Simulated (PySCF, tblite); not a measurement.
# SiF4: protonation, NMR shifts, part 3 of 3

tblite 0.8.0 and PySCF 2.14.0. Atoms count from 0. The steps go on from the part before.

### 22 Single point (SiF4): HF/ma-def2-SVP in cyclohexane

Geometry: PBE0-D3(BJ)/def2-SVP.

Job settings and geometry (Å):

```
{"job": {"kind": "sp", "xc": "HF", "basis": "ma-def2-SVP", "grid": 2, "solvent": "cyclohexane", "scf": {"conv": 1e-10, "max_cycle": 100}}, "charge": 0, "multiplicity": 1}
F      1.552397    -0.255307     0.217703
Si     0.003413     0.000712    -0.006958
F     -0.247713     1.552743    -0.214607
F     -0.805958    -0.501103     1.261594
F     -0.483131    -0.791788    -1.291978
```

What it wrote:

```text
final grid: 58344 points
cycle   1  E = -686.4440562677  dE =  2.557e-01  |g| = 7.471e-01  |ddm| = 2.440e+00
cycle   2  E = -686.5218377825  dE = -7.778e-02  |g| = 3.765e-01  |ddm| = 1.142e+00
cycle   3  E = -686.5441183711  dE = -2.228e-02  |g| = 5.127e-02  |ddm| = 2.871e-01
cycle   4  E = -686.5445674083  dE = -4.490e-04  |g| = 7.038e-03  |ddm| = 4.509e-02
cycle   5  E = -686.5445845648  dE = -1.716e-05  |g| = 7.746e-04  |ddm| = 1.343e-02
cycle   6  E = -686.5445847953  dE = -2.305e-07  |g| = 1.186e-04  |ddm| = 1.656e-03
cycle   7  E = -686.5445848022  dE = -6.910e-09  |g| = 2.417e-05  |ddm| = 4.175e-04
cycle   8  E = -686.5445848024  dE = -2.403e-10  |g| = 1.054e-05  |ddm| = 5.209e-05
cycle   9  E = -686.5445848024  dE = -2.501e-11  |g| = 2.263e-06  |ddm| = 9.789e-06
converged SCF energy = -686.5445848024
```

Run time: 0.89 s. Hardware: 1 thread of Intel Xeon Platinum 8259CL at 2.50GHz, shared host.

### 23 Single point (SiHF4+): HF/ma-def2-SVP in cyclohexane

Geometry: PBE0-D3(BJ)/def2-SVP.

Job settings and geometry (Å):

```
{"job": {"kind": "sp", "xc": "HF", "basis": "ma-def2-SVP", "grid": 2, "solvent": "cyclohexane", "scf": {"conv": 1e-10, "max_cycle": 100}}, "charge": 1, "multiplicity": 1}
F      1.502423    -0.456412     0.177752
Si    -0.228010     0.112716    -0.014160
F      0.066188     1.628598    -0.178727
F     -0.830015    -0.375349     1.335796
F     -0.628001    -0.699851    -1.281444
H      1.862205    -1.339930     0.140628
```

What it wrote:

```text
final grid: 63720 points
cycle   1  E = -686.6733330617  dE =  6.861e-01  |g| = 7.423e-01  |ddm| = 2.588e+00
cycle   2  E = -686.7680591152  dE = -9.473e-02  |g| = 3.430e-01  |ddm| = 1.202e+00
cycle   3  E = -686.7865923586  dE = -1.853e-02  |g| = 7.154e-02  |ddm| = 2.819e-01
cycle   4  E = -686.7874340867  dE = -8.417e-04  |g| = 9.272e-03  |ddm| = 5.841e-02
cycle   5  E = -686.7874625126  dE = -2.843e-05  |g| = 2.042e-03  |ddm| = 1.339e-02
cycle   6  E = -686.7874636302  dE = -1.118e-06  |g| = 8.795e-04  |ddm| = 2.306e-03
cycle   7  E = -686.7874638390  dE = -2.087e-07  |g| = 1.918e-04  |ddm| = 8.822e-04
cycle   8  E = -686.7874638559  dE = -1.697e-08  |g| = 3.709e-05  |ddm| = 3.595e-04
cycle   9  E = -686.7874638566  dE = -6.626e-10  |g| = 6.343e-06  |ddm| = 7.119e-05
cycle  10  E = -686.7874638566  dE = -2.251e-11  |g| = 1.472e-06  |ddm| = 1.350e-05
converged SCF energy = -686.7874638566
```

Run time: 1.1 s. Hardware: 1 thread of Intel Xeon Platinum 8259CL at 2.50GHz, shared host.

### 24 Protonation: HF/ma-def2-SVP

This step combines the energies above: geometries from PBE0-D3(BJ)/def2-SVP, zero-point and thermal terms from PBE0-D3(BJ)/def2-SVP.

Job settings and geometry (Å):

```
{"job": {"kind": "pa", "geom": {"xc": "PBE0", "basis": "def2-SVP", "d3": "d3bj", "grid": 1}, "hess": 1, "level": {"xc": "HF", "basis": "ma-def2-SVP", "scf": {"conv": 1e-10, "max_cycle": 100}, "solvents": ["cyclohexane"]}}, "charge": 0, "multiplicity": 1}
F      1.552397    -0.255307     0.217703
Si     0.003413     0.000712    -0.006958
F     -0.247713     1.552743    -0.214607
F     -0.805958    -0.501103     1.261594
F     -0.483131    -0.791788    -1.291978
```

Output (the driver's rows laid out field by field):

```text
protonation site by site, HF/ma-def2-SVP // PBE0-D3(BJ)/def2-SVP

row 1
  formula                 F4HSi
  charge                  1
  multiplicity            1
  smiles                  F[Si](F)(F)[FH+]
  kept                    yes
  pieces                  1
  point_group             C1
  atom                    0
  element                 F
  electronic              490.28
  enthalpy                469.56
  free_energy             451.12
  solution                cyclohexane 598.52
  share_gas               1.0
  share_solution          cyclohexane 1.0
```

Wall time 3.7 s (1 thread of Intel Xeon Platinum 8259CL at 2.50GHz, shared host).

Energy given off on adding a proton (kJ/mol, gas phase, 298 K for the thermal columns):

```csv
site,product,electronic,enthalpy,free energy
F0,F[Si](F)(F)[FH+],490.3,469.6,451.1
```

Free energies in a continuum (kJ/mol, same sign; the bare proton is left unsolvated, so these are no solution acidities or basicities): cyclohexane: F0 598.5.

### 25 Single point (SiF4): B3LYP/def2-TZVP

Geometry: PBE0-D3(BJ)/def2-SVP.

Job settings and geometry (Å):

```
{"job": {"kind": "sp", "xc": "B3LYP", "basis": "def2-TZVP", "grid": 2}, "charge": 0, "multiplicity": 1}
F      1.552397    -0.255307     0.217703
Si     0.003413     0.000712    -0.006958
F     -0.247713     1.552743    -0.214607
F     -0.805958    -0.501103     1.261594
F     -0.483131    -0.791788    -1.291978
```

What it wrote:

```text
coarse grid: 5968 points
cycle   1  E = -689.1941514196  dE =  5.343e-01  |g| = 1.036e+00  |ddm| = 2.216e+00
cycle   2  E = -688.9635920628  dE =  2.306e-01  |g| = 1.671e+00  |ddm| = 1.189e+00
cycle   3  E = -689.3523320144  dE = -3.887e-01  |g| = 2.080e-02  |ddm| = 7.166e-01
cycle   4  E = -689.3523690336  dE = -3.702e-05  |g| = 9.050e-03  |ddm| = 1.841e-02
cycle   5  E = -689.3523782009  dE = -9.167e-06  |g| = 7.693e-04  |ddm| = 5.323e-03
final grid: 58344 points
cycle   6  E = -689.3564200744  dE = -3.112e-05  |g| = 2.748e-03  |ddm| = 1.189e-02
cycle   7  E = -689.3564188442  dE =  1.230e-06  |g| = 4.086e-03  |ddm| = 2.755e-03
cycle   8  E = -689.3564210968  dE = -2.253e-06  |g| = 1.415e-04  |ddm| = 1.618e-03
cycle   9  E = -689.3564210972  dE = -4.497e-10  |g| = 1.266e-04  |ddm| = 1.173e-04
cycle  10  E = -689.3564210993  dE = -2.138e-09  |g| = 2.647e-05  |ddm| = 5.699e-05
converged SCF energy = -689.3564210993
```

Run time: 4.5 s. Hardware: 1 thread of Intel Xeon Platinum 8259CL at 2.50GHz, shared host; peak memory 0.57 GiB.

### 26 Single point (SiHF4+): B3LYP/def2-TZVP

Geometry: PBE0-D3(BJ)/def2-SVP.

Job settings and geometry (Å):

```
{"job": {"kind": "sp", "xc": "B3LYP", "basis": "def2-TZVP", "grid": 2}, "charge": 1, "multiplicity": 1}
F      1.502423    -0.456412     0.177752
Si    -0.228010     0.112716    -0.014160
F      0.066188     1.628598    -0.178727
F     -0.830015    -0.375349     1.335796
F     -0.628001    -0.699851    -1.281444
H      1.862205    -1.339930     0.140628
```

What it wrote:

```text
coarse grid: 6592 points
cycle   1  E = -689.3914964675  dE =  9.750e-01  |g| = 9.769e-01  |ddm| = 2.265e+00
cycle   2  E = -689.1519521216  dE =  2.395e-01  |g| = 1.651e+00  |ddm| = 1.401e+00
cycle   3  E = -689.5442530760  dE = -3.923e-01  |g| = 9.579e-02  |ddm| = 8.139e-01
cycle   4  E = -689.5451417511  dE = -8.887e-04  |g| = 5.066e-02  |ddm| = 5.309e-02
cycle   5  E = -689.5454736381  dE = -3.319e-04  |g| = 9.290e-03  |ddm| = 2.012e-02
cycle   6  E = -689.5454842698  dE = -1.063e-05  |g| = 8.700e-04  |ddm| = 4.551e-03
cycle   7  E = -689.5454843311  dE = -6.127e-08  |g| = 6.272e-04  |ddm| = 6.959e-04
final grid: 63720 points
cycle   8  E = -689.5488936791  dE = -5.691e-05  |g| = 3.250e-03  |ddm| = 1.216e-02
cycle   9  E = -689.5488922704  dE =  1.409e-06  |g| = 4.471e-03  |ddm| = 3.166e-03
cycle  10  E = -689.5488950127  dE = -2.742e-06  |g| = 4.754e-04  |ddm| = 1.971e-03
cycle  11  E = -689.5488950406  dE = -2.788e-08  |g| = 7.903e-05  |ddm| = 1.820e-04
cycle  12  E = -689.5488950410  dE = -4.459e-10  |g| = 5.404e-05  |ddm| = 4.747e-05
converged SCF energy = -689.5488950410
```

Run time: 5.6 s. Hardware: 1 thread of Intel Xeon Platinum 8259CL at 2.50GHz, shared host; peak memory 0.57 GiB.

### 27 Single point (SiF₄): B3LYP/def2-TZVP in toluene

Geometry: PBE0-D3(BJ)/def2-SVP.

Job settings and geometry (Å):

```
{"job": {"kind": "sp", "xc": "B3LYP", "basis": "def2-TZVP", "grid": 2, "solvent": "toluene"}, "charge": 0, "multiplicity": 1}
F      1.552397    -0.255307     0.217703
Si     0.003413     0.000712    -0.006958
F     -0.247713     1.552743    -0.214607
F     -0.805958    -0.501103     1.261594
F     -0.483131    -0.791788    -1.291978
```

What it wrote:

```text
final grid: 58344 points
cycle   1  E = -689.3574335457  dE = -1.208e-05  |g| = 6.104e-03  |ddm| = 1.865e-02
cycle   2  E = -689.3574299210  dE =  3.625e-06  |g| = 8.325e-03  |ddm| = 8.334e-03
cycle   3  E = -689.3574397447  dE = -9.824e-06  |g| = 8.897e-04  |ddm| = 3.956e-03
cycle   4  E = -689.3574398585  dE = -1.137e-07  |g| = 4.862e-05  |ddm| = 5.637e-04
cycle   5  E = -689.3574398587  dE = -2.253e-10  |g| = 9.141e-06  |ddm| = 2.297e-05
converged SCF energy = -689.3574398587
```

Wall time 3.7 s (1 thread of Intel Xeon Platinum 8259CL at 2.50GHz, shared host); peak memory 0.58 GiB.

### 28 Single point (SiHF4+): B3LYP/def2-TZVP in toluene

Geometry: PBE0-D3(BJ)/def2-SVP.

Job settings and geometry (Å):

```
{"job": {"kind": "sp", "xc": "B3LYP", "basis": "def2-TZVP", "grid": 2, "solvent": "toluene"}, "charge": 1, "multiplicity": 1}
F      1.502423    -0.456412     0.177752
Si    -0.228010     0.112716    -0.014160
F      0.066188     1.628598    -0.178727
F     -0.830015    -0.375349     1.335796
F     -0.628001    -0.699851    -1.281444
H      1.862205    -1.339930     0.140628
```

What it wrote:

```text
final grid: 63720 points
cycle   1  E = -689.6134245558  dE = -3.838e-04  |g| = 1.995e-02  |ddm| = 7.214e-02
cycle   2  E = -689.6133633127  dE =  6.124e-05  |g| = 2.986e-02  |ddm| = 2.333e-02
cycle   3  E = -689.6134871053  dE = -1.238e-04  |g| = 2.241e-03  |ddm| = 1.323e-02
cycle   4  E = -689.6134877247  dE = -6.194e-07  |g| = 5.007e-04  |ddm| = 1.067e-03
cycle   5  E = -689.6134877487  dE = -2.398e-08  |g| = 2.845e-04  |ddm| = 2.751e-04
cycle   6  E = -689.6134877592  dE = -1.057e-08  |g| = 2.675e-05  |ddm| = 9.969e-05
cycle   7  E = -689.6134877593  dE = -7.094e-11  |g| = 1.287e-05  |ddm| = 1.744e-05
converged SCF energy = -689.6134877593
```

Wall time 5.7 s (1 thread of Intel Xeon Platinum 8259CL at 2.50GHz, shared host); peak memory 0.58 GiB.

### 29 Protonation: B3LYP/def2-TZVP

This step combines the energies above: geometries from PBE0-D3(BJ)/def2-SVP, zero-point and thermal terms from PBE0-D3(BJ)/def2-SVP.

Job settings and geometry (Å):

```
{"job": {"kind": "pa", "geom": {"xc": "PBE0", "basis": "def2-SVP", "d3": "d3bj", "grid": 1}, "hess": 1, "level": {"xc": "B3LYP", "basis": "def2-TZVP", "solvents": ["toluene"]}}, "charge": 0, "multiplicity": 1}
F      1.552397    -0.255307     0.217703
Si     0.003413     0.000712    -0.006958
F     -0.247713     1.552743    -0.214607
F     -0.805958    -0.501103     1.261594
F     -0.483131    -0.791788    -1.291978
```

Output (the driver's rows laid out field by field):

```text
protonation site by site, B3LYP/def2-TZVP // PBE0-D3(BJ)/def2-SVP

row 1
  formula                 F4HSi
  charge                  1
  multiplicity            1
  smiles                  F[Si](F)(F)[FH+]
  kept                    yes
  pieces                  1
  point_group             C1
  atom                    0
  element                 F
  electronic              505.34
  enthalpy                484.62
  free_energy             466.17
  solution                toluene 633.08
  share_gas               1.0
  share_solution          toluene 1.0
```

Run time: 20 s. Hardware: 1 thread of Intel Xeon Platinum 8259CL at 2.50GHz, shared host; peak memory 0.58 GiB.

Energy given off on adding a proton (kJ/mol, gas phase, 298 K for the thermal columns):

```
site           product  electronic  enthalpy  free energy
  F0  F[Si](F)(F)[FH+]       505.3     484.6        466.2
```

Free energies in a continuum (kJ/mol, same sign; the bare proton is left unsolvated, so these are no solution acidities or basicities): toluene: F0 633.1.

### 30 Summary of results

This closing draws on all 3 parts.

| quantity | value |
| --- | --- |
| strongest single infrared mode (GFN2-xTB) | 1019 cm⁻¹, 309 km/mol |
| zero-point energy (GFN2-xTB) | 7.1 kcal/mol |
| point group | Td |
| rotational constants (main isotopes) | 3.97, 3.97, 3.96 GHz |
| proton affinity (−ΔH), F0 (wB97X-D3(BJ)/def2-TZVP) | 491.6 kJ/mol |
| $^{19}$F shifts against CFCl3 (PBE0/pcSseg-1, means over atoms taken as alike) | -161.1 ppm |
| $^{29}$Si shifts against TMS (PBE0/pcSseg-1) | -103.1 ppm |
| proton affinity (−ΔH), F0 (HF/ma-def2-SVP) | 469.6 kJ/mol |
| proton affinity (−ΔH), F0 (B3LYP/def2-TZVP) | 484.6 kJ/mol |

What this shows: All 9 modes are real, so the xTB geometry is a minimum. Unscaled tight-binding wavenumbers are off by several per cent, some by more. Its intensities can rank the bands wrongly. The proton affinity (−ΔH) at F0 is 491.6 kJ/mol at wB97X-D3(BJ)/def2-TZVP; zero-point and thermal terms move it by -20.7 kJ/mol from the electronic value. At PBE0/pcSseg-1: The widest tensor belongs to F0, F2, F3, F4: span 127 ppm, with a paramagnetic part of -129 ppm.
